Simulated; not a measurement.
# Cr3C: one candidate structure, part 3 of 4

Aim: relax Cr3C from this start, Na3As type (P6_3/mmc, No. 194), and see where it ends.

DFT PBE, scalar-relativistic, plane waves, PAW. Earlier steps stand in the parts before.

**4. Relaxing cell and atoms**


Input file input.yaml:

```yaml
crystal:
  lattice:
    - [3.8456891165, 0.0, 0.0]
    - [-1.9228445583, 3.33046447, 0.0]
    - [0.0, 0.0, 6.2352423981]
  atoms:
    - { symbol: Cr, position: [0.0, 0.0, 0.25] }
    - { symbol: Cr, position: [0.0, 0.0, 0.75] }
    - { symbol: Cr, position: [0.3333333333, 0.6666666667, 0.5601080577] }
    - { symbol: Cr, position: [0.6666666667, 0.3333333333, 0.0601080577] }
    - { symbol: Cr, position: [0.3333333333, 0.6666666667, 0.9398919423] }
    - { symbol: Cr, position: [0.6666666667, 0.3333333333, 0.4398919423] }
    - { symbol: C, position: [0.3333333333, 0.6666666667, 0.25] }
    - { symbol: C, position: [0.6666666667, 0.3333333333, 0.75] }
basis:
  ecutwfc: 420
kpoints:
  mp_grid: { grid: [12, 12, 6] }
hamiltonian:
  xc: pbe
scf:
  occupations: { method: gaussian, width: 0.1 }
output:
  forces: true
  stress: true
  eigenvalues: true
relax:
  adjacent_minimum: "off"
  f_tol: 0.01
  max_steps: 80
  cell: { stress_tol: 0.05 }
```

Launch:

```console
dft run input.yaml --threads 1 --pin off --max-ram 2560MiB --backend cpu --events-out ev --progress --plain --runs-dir out
```

The program printed:

```text
Warning: RAYON_NUM_THREADS=1 ignored (pool sized by the plan → 1); use --threads N
Engine: dft, aarch64-unknown-linux-gnu
Pseudopotentials: kind: paw
Pseudopotential: Cr, paw, valence charge 14, recommended cutoff 420 eV (normal), Cr.paw
Pseudopotential: C, paw, valence charge 4, recommended cutoff 420 eV (normal), C.paw
Functional definition: PBE
  parameter kappa = 0.804
  parameter beta = 0.06672455060314922
  exchange = pbe_x(kappa = kappa, mu = beta*pi^2/3)
  correlation = pbe_c(beta = beta)
Crystal: 8 atoms, lattice volume = 79.861 Å³
Basis set: ecut = 420 eV, 1545 PW (Γ), exchange–correlation on 54×54×90 points (8 copies of the dense FFT grid, shifted against one another)
Bands: 56, of which v1, the nominal top of the filled ones, is band 46 counted from 1 (45 counted from 0)
Symmetry: 24 space group operations
Space group: P63/mmc (ITA 194), of the structure as read, at distance tolerance 4.3e-5 Å
k-points: 76 of 864
Non-local potential: Cr, projectors of the file, l = 0: 3, l = 1: 2, l = 2: 3, l = 3: 1
Non-local potential: C, projectors of the file, l = 0: 2, l = 1: 2, l = 2: 1
PAW form: soft (Blöchl's): semilocal exchange-correlation on the pseudo side does not see the compensation charge
PAW one-centre angular grid: Cr, 590 points (default); XC on 64 Gauss nodes
PAW one-centre angular grid: C, 110 points (default); XC on 64 Gauss nodes
Initial density: superposition of atomic densities (neutral atoms: chi_scale 0, normalization atom), corrected by the library's trained network
Initial wavefunctions: pseudopotential atomic-orbital guess
Functional: x = pbe(κ = 0.804, μ = 0.2195149727645171), c = pbe(β = 0.06672455060314922)
SCF iter   1: F=—  HF=-20764.552125 eV  |F-HF|=—  |Δ(HF+E_count)|=         —  Δρ=1.73e-2  dr2=2.00e-1  ethr=1.77e-3  ⟨swp⟩=5.2  Hψ=13715  notcnv=0
preconditioner: auto → Kerker (q_TF=auto, 2.793 Å⁻¹)  [metal: Δε(μ)=0.005 eV  Ē_g=4.664 eV  σ=0.100 eV  W_gap=0.03  n_scr=34 (ndim 8)  ℏωp=27.6 eV  f_vac=0.000  D(μ)=8.79/eV (n_scr^D=134)]
SCF iter   2: F=—  HF=-20764.533140 eV  |F-HF|=—  |Δ(HF+E_count)|=   1.90e-2  Δρ=7.51e-3  dr2=3.22e-2  ethr=2.18e-4  ⟨swp⟩=1.0  Hψ=4940  notcnv=0
SCF iter   3: F=—  HF=-20764.531222 eV  |F-HF|=—  |Δ(HF+E_count)|=   1.92e-3  Δρ=1.94e-3  dr2=1.96e-3  ethr=3.50e-5  ⟨swp⟩=2.1  Hψ=5164  notcnv=0
SCF iter   4: F=—  HF=-20764.531115 eV  |F-HF|=—  |Δ(HF+E_count)|=   1.06e-4  Δρ=6.81e-4  dr2=2.89e-4  ethr=2.13e-6  ⟨swp⟩=2.0  Hψ=5736  notcnv=0
SCF iter   5: F=—  HF=-20764.531082 eV  |F-HF|=—  |Δ(HF+E_count)|=   3.32e-5  Δρ=1.82e-4  dr2=1.71e-5  ethr=3.14e-7  ⟨swp⟩=2.0  Hψ=5612  notcnv=0
SCF iter   6: F=—  HF=-20764.531123 eV  |F-HF|=—  |Δ(HF+E_count)|=   4.08e-5  Δρ=4.85e-5  dr2=2.10e-6  ethr=1.86e-8  ⟨swp⟩=2.2  Hψ=5203  notcnv=0
SCF iter   7: F=—  HF=-20764.531123 eV  |F-HF|=—  |Δ(HF+E_count)|=   1.46e-7  Δρ=1.53e-5  dr2=2.80e-7  ethr=2.28e-9  ⟨swp⟩=2.1  Hψ=4733  notcnv=0
SCF iter   8: F=-20764.531123 eV  HF=-20764.531123 eV  |F-HF|=2.67e-9  |Δ(HF+E_count)|=   4.14e-8  Δρ=3.06e-6  dr2=5.62e-9  ethr=1.09e-10  ⟨swp⟩=8.0  Hψ=13535  notcnv=0
SCF 1 converged in 8 iterations: F = -20764.531123 eV  dr2 = 5.62e-9
relax step   1: F+E_penalty+E_count = -20764.53112293 eV  Δ(F+E_penalty+E_count) = +0.000e0 eV  max|allowed force component| = 6.685e-2 eV/Å  Δτ_max = 0.0000 Å  P = +0.209 GPa  Ω = 79.861 Å³  (8 SCF iters, dr2 threshold 1.00e-7 eV, accepted)
Crystal: 8 atoms, lattice volume = 79.929 Å³
Basis set: ecut = 420 eV, 1557 PW (Γ), exchange–correlation on 54×54×90 points (8 copies of the dense FFT grid, shifted against one another)
Initial density: handed on by an earlier stage of this run
Initial wavefunctions: those handed on with the density
iter 1 solved again at ethr=3.48e-8 eV; its pass at ethr=3.10e-3 eV (dr2=3.20e-5 eV) is discarded
SCF iter   1: F=—  HF=-20764.531447 eV  |F-HF|=—  |Δ(HF+E_count)|=         —  Δρ=3.14e-4  dr2=3.09e-5  ethr=3.48e-8  ⟨swp⟩=2.3  Hψ=18682  notcnv=0
preconditioner: auto → Kerker (q_TF=auto, 2.793 Å⁻¹)  [metal: Δε(μ)=0.007 eV  Ē_g=4.681 eV  σ=0.100 eV  W_gap=0.04  n_scr=34 (ndim 8)  ℏωp=27.6 eV  f_vac=0.000  D(μ)=8.45/eV (n_scr^D=110)]
SCF iter   2: F=—  HF=-20764.531484 eV  |F-HF|=—  |Δ(HF+E_count)|=   3.72e-5  Δρ=1.70e-4  dr2=9.50e-6  ethr=3.36e-8  ⟨swp⟩=1.0  Hψ=4256  notcnv=0
iter 3 did not close the SCF: its close was put off for the readings that it lacked (scf_convergence_deferred on its scf_iter line)
SCF iter   3: F=-20764.531483 eV  HF=-20764.531484 eV  |F-HF|=1.94e-7  |Δ(HF+E_count)|=   1.52e-7  Δρ=2.18e-5  dr2=3.50e-7  ethr=1.03e-8  ⟨swp⟩=2.2  Hψ=7774  notcnv=0
iter 4 did not close the SCF: its close was put off for the readings that it lacked (scf_convergence_deferred on its scf_iter line)
SCF iter   4: F=-20764.531484 eV  HF=-20764.531484 eV  |F-HF|=4.28e-8  |Δ(HF+E_count)|=   3.48e-8  Δρ=8.47e-6  dr2=5.13e-8  ethr=3.80e-10  ⟨swp⟩=2.0  Hψ=5930  notcnv=0
iter 5 did not close the SCF: its close was put off for the readings that it lacked (scf_convergence_deferred on its scf_iter line)
SCF iter   5: F=-20764.531484 eV  HF=-20764.531484 eV  |F-HF|=6.18e-9  |Δ(HF+E_count)|=   1.29e-8  Δρ=3.44e-6  dr2=8.69e-9  ethr=5.58e-11  ⟨swp⟩=3.0  Hψ=8700  notcnv=0
SCF iter   6: F=-20764.531484 eV  HF=-20764.531484 eV  |F-HF|=4.91e-10  |Δ(HF+E_count)|=   1.86e-9  Δρ=8.89e-7  dr2=7.44e-10  ethr=9.45e-12  ⟨swp⟩=1.0  Hψ=10324  notcnv=0
SCF 2 converged in 6 iterations: F = -20764.531484 eV  dr2 = 7.44e-10
relax step   2: F+E_penalty+E_count = -20764.53148356 eV  Δ(F+E_penalty+E_count) = -3.606e-4 eV  max|allowed force component| = 5.171e-2 eV/Å  Δτ_max = 0.0009 Å  P = +0.053 GPa  Ω = 79.929 Å³  energy of the carried Pulay correction = -9.130e-5 eV  (6 SCF iters, dr2 threshold 5.66e-7 eV, accepted)
Crystal: 8 atoms, lattice volume = 79.957 Å³
iter 1 solved again at ethr=8.46e-7 eV; its pass at ethr=3.10e-3 eV (dr2=7.79e-4 eV) is discarded
SCF iter   1: F=—  HF=-20764.531891 eV  |F-HF|=—  |Δ(HF+E_count)|=         —  Δρ=1.14e-3  dr2=7.58e-4  ethr=8.46e-7  ⟨swp⟩=2.0  Hψ=16543  notcnv=0
preconditioner: auto → Kerker (q_TF=auto, 2.793 Å⁻¹)  [metal: Δε(μ)=0.011 eV  Ē_g=4.682 eV  σ=0.100 eV  W_gap=0.06  n_scr=34 (ndim 8)  ℏωp=27.5 eV  f_vac=0.000  D(μ)=8.41/eV (n_scr^D=110)]
SCF iter   2: F=—  HF=-20764.531813 eV  |F-HF|=—  |Δ(HF+E_count)|=   7.83e-5  Δρ=5.42e-4  dr2=1.36e-4  ethr=8.24e-7  ⟨swp⟩=2.0  Hψ=4753  notcnv=0
SCF iter   3: F=—  HF=-20764.531837 eV  |F-HF|=—  |Δ(HF+E_count)|=   2.41e-5  Δρ=1.36e-4  dr2=1.09e-5  ethr=1.48e-7  ⟨swp⟩=2.8  Hψ=7482  notcnv=0
SCF iter   4: F=—  HF=-20764.531836 eV  |F-HF|=—  |Δ(HF+E_count)|=   9.44e-7  Δρ=3.97e-5  dr2=1.34e-6  ethr=1.18e-8  ⟨swp⟩=2.0  Hψ=5738  notcnv=0
iter 5 did not close the SCF: its close was put off for the readings that it lacked (scf_convergence_deferred on its scf_iter line)
SCF iter   5: F=-20764.531836 eV  HF=-20764.531836 eV  |F-HF|=5.69e-8  |Δ(HF+E_count)|=   2.39e-7  Δρ=1.08e-5  dr2=9.81e-8  ethr=1.46e-9  ⟨swp⟩=2.0  Hψ=5913  notcnv=0
SCF iter   6: F=-20764.531836 eV  HF=-20764.531836 eV  |F-HF|=1.31e-8  |Δ(HF+E_count)|=   1.87e-8  Δρ=4.19e-6  dr2=1.66e-8  ethr=1.07e-10  ⟨swp⟩=2.0  Hψ=12531  notcnv=0
SCF 3 converged in 6 iterations: F = -20764.531836 eV  dr2 = 1.66e-8
relax step   3: F+E_penalty+E_count = -20764.53183577 eV  Δ(F+E_penalty+E_count) = -3.522e-4 eV  max|allowed force component| = 7.489e-3 eV/Å  Δτ_max = 0.0028 Å  P = +0.185 GPa  Ω = 79.957 Å³  energy of the carried Pulay correction = -1.287e-4 eV  (6 SCF iters, dr2 threshold 2.56e-7 eV, accepted)
Crystal: 8 atoms, lattice volume = 80.003 Å³
iter 1 solved again at ethr=6.73e-8 eV; its pass at ethr=3.10e-3 eV (dr2=6.19e-5 eV) is discarded
SCF iter   1: F=—  HF=-20764.531787 eV  |F-HF|=—  |Δ(HF+E_count)|=         —  Δρ=2.53e-4  dr2=6.13e-5  ethr=6.73e-8  ⟨swp⟩=2.0  Hψ=16491  notcnv=0
preconditioner: auto → Kerker (q_TF=auto, 2.793 Å⁻¹)  [metal: Δε(μ)=0.011 eV  Ē_g=4.676 eV  σ=0.100 eV  W_gap=0.06  n_scr=34 (ndim 8)  ℏωp=27.5 eV  f_vac=0.000  D(μ)=8.40/eV (n_scr^D=110)]
SCF iter   2: F=—  HF=-20764.531819 eV  |F-HF|=—  |Δ(HF+E_count)|=   3.24e-5  Δρ=8.72e-5  dr2=5.73e-6  ethr=6.66e-8  ⟨swp⟩=2.0  Hψ=5704  notcnv=0
SCF iter   3: F=—  HF=-20764.531819 eV  |F-HF|=—  |Δ(HF+E_count)|=   5.68e-7  Δρ=2.90e-5  dr2=5.18e-7  ethr=6.23e-9  ⟨swp⟩=2.0  Hψ=5350  notcnv=0
iter 4 did not close the SCF: its close was put off for the readings that it lacked (scf_convergence_deferred on its scf_iter line)
SCF iter   4: F=-20764.531819 eV  HF=-20764.531819 eV  |F-HF|=2.31e-8  |Δ(HF+E_count)|=   1.60e-8  Δρ=9.87e-6  dr2=5.03e-8  ethr=5.63e-10  ⟨swp⟩=2.0  Hψ=5776  notcnv=0
iter 5 did not close the SCF: its close was put off for the readings that it lacked (scf_convergence_deferred on its scf_iter line)
SCF iter   5: F=-20764.531819 eV  HF=-20764.531819 eV  |F-HF|=1.40e-9  |Δ(HF+E_count)|=   2.82e-9  Δρ=1.82e-6  dr2=2.41e-9  ethr=5.46e-11  ⟨swp⟩=2.0  Hψ=5912  notcnv=0
SCF iter   6: F=-20764.531819 eV  HF=-20764.531819 eV  |F-HF|=2.98e-10  |Δ(HF+E_count)|=  1.60e-10  Δρ=6.87e-7  dr2=4.37e-10  ethr=2.62e-12  ⟨swp⟩=1.0  Hψ=10163  notcnv=0
SCF 4 converged in 6 iterations: F = -20764.531819 eV  dr2 = 4.37e-10
relax step   4: F+E_penalty+E_count = -20764.53181876 eV  Δ(F+E_penalty+E_count) = +1.701e-5 eV  max|allowed force component| = 5.628e-4 eV/Å  Δτ_max = 0.0001 Å  P = -0.003 GPa  Ω = 80.003 Å³  energy of the carried Pulay correction = -1.904e-4 eV  (6 SCF iters, dr2 threshold 2.68e-7 eV, accepted)
Initial wavefunctions: pseudopotential atomic-orbital guess (no wavefunctions were taken with the density)
iter 1 solved again at ethr=9.15e-8 eV; its pass at ethr=3.10e-3 eV (dr2=8.42e-5 eV) is discarded
SCF iter   1: F=—  HF=-20764.531967 eV  |F-HF|=—  |Δ(HF+E_count)|=         —  Δρ=1.04e-5  dr2=6.57e-9  ethr=9.15e-8  ⟨swp⟩=3.0  Hψ=24538  notcnv=0
eigensolver tolerance schedule: the retry pair's looser diagonalisation over-reported the residual by 12822.41 of it (diagonalisation noise at 0.61 of the residual, at the tolerance the schedule requests for it); recorded, not acted on — ethr = c·dr2/N_el stays at c = 1.0e-1
preconditioner: auto → Kerker (q_TF=auto, 2.793 Å⁻¹)  [metal: Δε(μ)=0.011 eV  Ē_g=4.677 eV  σ=0.100 eV  W_gap=0.06  n_scr=34 (ndim 8)  ℏωp=27.5 eV  f_vac=0.000  D(μ)=8.40/eV (n_scr^D=110)]
SCF iter   2: F=—  HF=-20764.532006 eV  |F-HF|=—  |Δ(HF+E_count)|=   3.82e-5  Δρ=5.47e-6  dr2=1.99e-9  ethr=7.14e-12  ⟨swp⟩=2.7  Hψ=8215  notcnv=0
SCF iter   3: F=—  HF=-20764.532006 eV  |F-HF|=—  |Δ(HF+E_count)|=   2.64e-8  Δρ=1.13e-6  dr2=1.36e-10  ethr=2.16e-12  ⟨swp⟩=2.0  Hψ=5769  notcnv=0
iter 4 did not close the SCF: its close was put off for the readings that it lacked (scf_convergence_deferred on its scf_iter line)
SCF iter   4: F=-20764.532006 eV  HF=-20764.532006 eV  |F-HF|=0.00e0  |Δ(HF+E_count)|=  8.80e-10  Δρ=1.20e-7  dr2=4.53e-12  ethr=1.00e-12  ⟨swp⟩=1.0  Hψ=4256  notcnv=0
iter 5 did not close the SCF: its close was put off for the readings that it lacked (scf_convergence_deferred on its scf_iter line)
SCF iter   5: F=-20764.532006 eV  HF=-20764.532006 eV  |F-HF|=0.00e0  |Δ(HF+E_count)|=  1.09e-11  Δρ=4.95e-8  dr2=1.55e-12  ethr=1.00e-12  ⟨swp⟩=1.0  Hψ=4256  notcnv=0
iter 6 did not close the SCF: its close was put off for the readings that it lacked (scf_convergence_deferred on its scf_iter line)
SCF iter   6: F=-20764.532006 eV  HF=-20764.532006 eV  |F-HF|=3.64e-12  |Δ(HF+E_count)|=  7.28e-12  Δρ=2.21e-8  dr2=2.58e-13  ethr=1.00e-12  ⟨swp⟩=1.0  Hψ=4256  notcnv=0
iter 7 did not close the SCF: its close was put off for the readings that it lacked (scf_convergence_deferred on its scf_iter line)
SCF iter   7: F=-20764.532006 eV  HF=-20764.532006 eV  |F-HF|=3.64e-12  |Δ(HF+E_count)|=    0.00e0  Δρ=4.63e-9  dr2=1.85e-14  ethr=1.00e-12  ⟨swp⟩=1.0  Hψ=4256  notcnv=0
SCF iter   8: F=-20764.532006 eV  HF=-20764.532006 eV  |F-HF|=3.64e-12  |Δ(HF+E_count)|=  3.64e-12  Δρ=2.74e-9  dr2=5.05e-15  ethr=1.00e-12  ⟨swp⟩=1.4  Hψ=8862  notcnv=0
SCF 5 converged in 8 iterations: F = -20764.532006 eV  dr2 = 5.05e-15
relax step   5: F+E_penalty+E_count = -20764.53200560 eV  Δ(F+E_penalty+E_count) = -1.868e-4 eV  max|allowed force component| = 5.344e-4 eV/Å  Δτ_max = 0.0000 Å  P = -0.001 GPa  Ω = 80.003 Å³  stress off target by 1.53e-2 GPa  SCF on the basis re-selected at this cell (its energy is not comparable with the rows above)  (8 SCF iters)
basis re-selected at this cell: Δ(F+E_penalty+E_count) = -1.868e-4 eV, ΔP = +0.002 GPa vs the last step (what re-selecting the basis moved, of the pressure what is left beyond the Pulay correction that the steps carried, after the strain that the cell walked since its last selection, with what the two solves' SCF thresholds leave and, on support functions, any second-order correction that the steps lacked; it is no measure of the basis error at this ecutwfc). This SCF's stress stands 1.53e-2 GPa from its target on what of the cell is left free (relax.cell.stress_tol is 5.00e-2 GPa) and its largest allowed force component is 5.34e-4 eV/Å (relax.f_tol is 1.00e-2 eV/Å): within both
SCF converged after 8 iterations
Free energy (F): -20764.532006 eV
Harris-Foulkes:  -20764.532006 eV  (|F-HF|=3.64e-12)
Internal energy: -20764.490006 eV  (E = F + TS)
E sigma→0 (E₀):  -20764.511006 eV
Entropy (-TS):   -0.042000 eV (-5.250 meV/atom)
Fermi energy:    19.150809 eV
--- Per-component energies (eV) ---
  E_band       = -822.691653
  E_kinetic    = 2245.074096
  E_local      = -7514.071669  (includes V_loc(G=0)·N_el)
  E_nonlocal   = 531.730825
  E_hartree    = 3282.777387
  E_xc         = -937.267442
  E_vxc        = -1192.701719  (∫ρ·V_xc dr)
  E_paw        = -7373.084244  (= ΣΔE_a)
  E_vpaw       = -1458.280003  (= ΣTr[D̂ρ^β])
  E_aug_tail   = 0.002048  (compensation charges beyond the density's cutoff)
  E_ewald      = -10999.651008
  E_smearing   = -0.042000  (= −TS)
  E_closure    = -0.000000  (closes the sum)
  Σ components = -20764.532006   (vs F -20764.532006, Δ=0.00e0)
--- Forces (eV/Å), atoms counted from 1 ---
  atom   1  Cr    -0.00000000    -0.00000000    -0.00000000
  atom   2  Cr     0.00000000     0.00000000     0.00000000
  atom   3  Cr    -0.00000000    -0.00000000     0.00053436
  atom   4  Cr     0.00000000     0.00000000     0.00053436
  atom   5  Cr    -0.00000000    -0.00000000    -0.00053436
  atom   6  Cr     0.00000000     0.00000000    -0.00053436
  atom   7  C     -0.00000000    -0.00000000     0.00000000
  atom   8  C      0.00000000     0.00000000    -0.00000000
  max |Σ_I F_I| component: 4.16e-17 eV/Å
--- Stress (GPa, compression-positive) ---
       -0.009119      -0.000000       0.000000
        0.000000      -0.009119       0.000000
        0.000000       0.000000       0.015340
  P = ⅓ Tr σ = -0.0010 GPa (-0.010 kbar)
--- Band table (eV; the first three rows and the last of 76) ---
  k-point 0: bands = ["-52.8350", "-52.7225", "-52.6864", "-52.6161", "-52.5268", "-52.4887", "-24.4080", "-24.4080", "-24.3177", "-24.3000", "-24.3000", "-24.2810", "-24.1353", "-24.1351", "-24.1351", "-24.1275", "-23.9501", "-23.9501", "-23.8400", "-23.7985", "-23.7404", "-23.7404", "-23.6648", "-23.6648", "6.0561", "7.3262", "12.9930", "12.9930", "13.1342", "14.2487", "14.2487", "14.6213", "14.7955", "15.7790", "15.7790", "16.6703", "16.7584", "16.7584", "16.8291", "16.8291", "17.4209", "17.4209", "17.5224", "19.0485", "19.0485", "19.1538", "19.7576", "19.7576", "20.1148", "20.1148", "20.3900", "20.3900", "20.5259", "20.6693", "20.8110", "20.8110"]
  k-point 1: bands = ["-52.8304", "-52.7410", "-52.6704", "-52.6177", "-52.5246", "-52.4914", "-24.4030", "-24.4030", "-24.3184", "-24.3121", "-24.3121", "-24.2870", "-24.1287", "-24.1219", "-24.1194", "-24.1194", "-23.9630", "-23.9630", "-23.8402", "-23.8040", "-23.7326", "-23.7326", "-23.6683", "-23.6683", "6.1379", "7.2415", "13.0593", "13.0593", "13.1218", "14.1345", "14.1345", "14.3272", "14.9854", "15.8603", "15.8603", "16.4316", "16.7591", "16.7591", "16.7761", "16.7761", "17.3482", "17.3482", "17.9832", "19.1567", "19.1567", "19.2583", "19.7925", "19.7925", "20.1364", "20.1364", "20.3590", "20.3590", "20.4984", "20.7918", "20.8309", "20.8309"]
  k-point 2: bands = ["-52.8171", "-52.7696", "-52.6489", "-52.6229", "-52.5182", "-52.4989", "-24.3885", "-24.3885", "-24.3383", "-24.3383", "-24.3177", "-24.3000", "-24.1154", "-24.1114", "-24.0825", "-24.0825", "-23.9958", "-23.9958", "-23.8386", "-23.8174", "-23.7146", "-23.7146", "-23.6787", "-23.6787", "6.3653", "7.0065", "13.1805", "13.2493", "13.2493", "13.8568", "13.8579", "13.8579", "15.2720", "16.0414", "16.0626", "16.0626", "16.5714", "16.5714", "16.8475", "16.8475", "17.1759", "17.1759", "18.8524", "19.4084", "19.4084", "19.4352", "19.8005", "19.8005", "20.1958", "20.1958", "20.3150", "20.3150", "20.4905", "20.8921", "20.8921", "20.9938"]
  k-point 75: bands = ["-52.6759", "-52.6759", "-52.6568", "-52.6568", "-52.6060", "-52.6060", "-24.4841", "-24.4841", "-24.4354", "-24.4354", "-24.3529", "-24.3529", "-24.0595", "-24.0595", "-24.0595", "-24.0595", "-23.8638", "-23.8638", "-23.8330", "-23.8330", "-23.7213", "-23.7213", "-23.6554", "-23.6554", "7.5172", "7.5172", "13.1053", "13.1053", "13.1309", "13.1309", "14.5797", "14.5797", "15.6236", "15.6236", "15.8963", "15.8963", "17.5336", "17.5336", "17.5826", "17.5826", "17.6248", "17.6248", "17.8761", "17.8761", "18.4443", "18.4443", "19.1200", "19.1200", "19.4490", "19.4490", "20.4170", "20.4170", "20.4448", "20.4448", "20.7505", "20.7505"]
--- Relaxed structure (4 steps of the walk, 4 accepted, 1 SCFs on fresh bases) ---
  F+E_penalty+E_count = -20764.53200560 eV   max|allowed force component| = 5.344e-4 eV/Å   (the final SCF, on the basis selected at the relaxed cell)
  cell:  # Å, volume = 80.0028 Å³
    - [3.8509595949215356, 2.8907069331135636e-11, 0.0]
    - [-1.9254797974858022, 3.335028838135028, 0.0]
    - [0.0, 0.0, 6.229263745493854]
  atoms:
    - { symbol: Cr, position: [-1.5449814454391575e-34, 4.776806355499865e-34, 0.25000000000000006] }
    - { symbol: Cr, position: [1.4993593335495577e-35, -4.186482221009396e-34, 0.7500000000000002] }
    - { symbol: Cr, position: [0.3333333333333333, 0.6666666666666666, 0.5595302813891675] }
    - { symbol: Cr, position: [0.6666666666666667, 0.3333333333333333, 0.059530281389167335] }
    - { symbol: Cr, position: [0.3333333333333333, 0.6666666666666666, 0.9404697186108326] }
    - { symbol: Cr, position: [0.6666666666666667, 0.3333333333333333, 0.4404697186108328] }
    - { symbol: C, position: [0.3333333333333333, 0.6666666666666666, 0.25000000000000006] }
    - { symbol: C, position: [0.6666666666666667, 0.3333333333333333, 0.7500000000000002] }
```

Run time: 1.7 min. Hardware: 1 thread of Arm Neoverse V1, shared host; peak memory 0.53 GiB.

The steps of the relaxation:

| step | E - E(step 1) (eV/cell) | largest force component (eV/Å) | pressure (GPa) | volume (Å³) |
| --- | --- | --- | --- | --- |
| 1 | 0.0000 | 0.0668 | 0.21 | 79.86 |
| 2 | -0.0004 | 0.0517 | 0.05 | 79.93 |
| 3 | -0.0007 | 0.0075 | 0.19 | 79.96 |
| 4 | -0.0007 | 0.0006 | 0.00 | 80.00 |
| 5 | -0.0009 | 0.0005 | 0.00 | 80.00 |

Step 1 is the start. Step 5 repeats the geometry before it on a plane-wave basis chosen anew for that cell, so its energy need not be comparable with the rows above.

|  | before | after | change |
| --- | --- | --- | --- |
| a (Å) | 3.846 | 3.851 | +0.1 % |
| b (Å) | 3.846 | 3.851 | +0.1 % |
| c (Å) | 6.235 | 6.229 | -0.1 % |
| volume (Å³/atom) | 9.98 | 10.00 | +0.2 % |
| shortest distance (Å) | 1.934 | 1.928 | -0.3 % |
| space group (0.01 Å) | P6_3/mmc | P6_3/mmc | same |

The run keeps the 24 symmetry operations of the start, so it could not have lowered the symmetry.

(Part 3 of 4 ends here.)
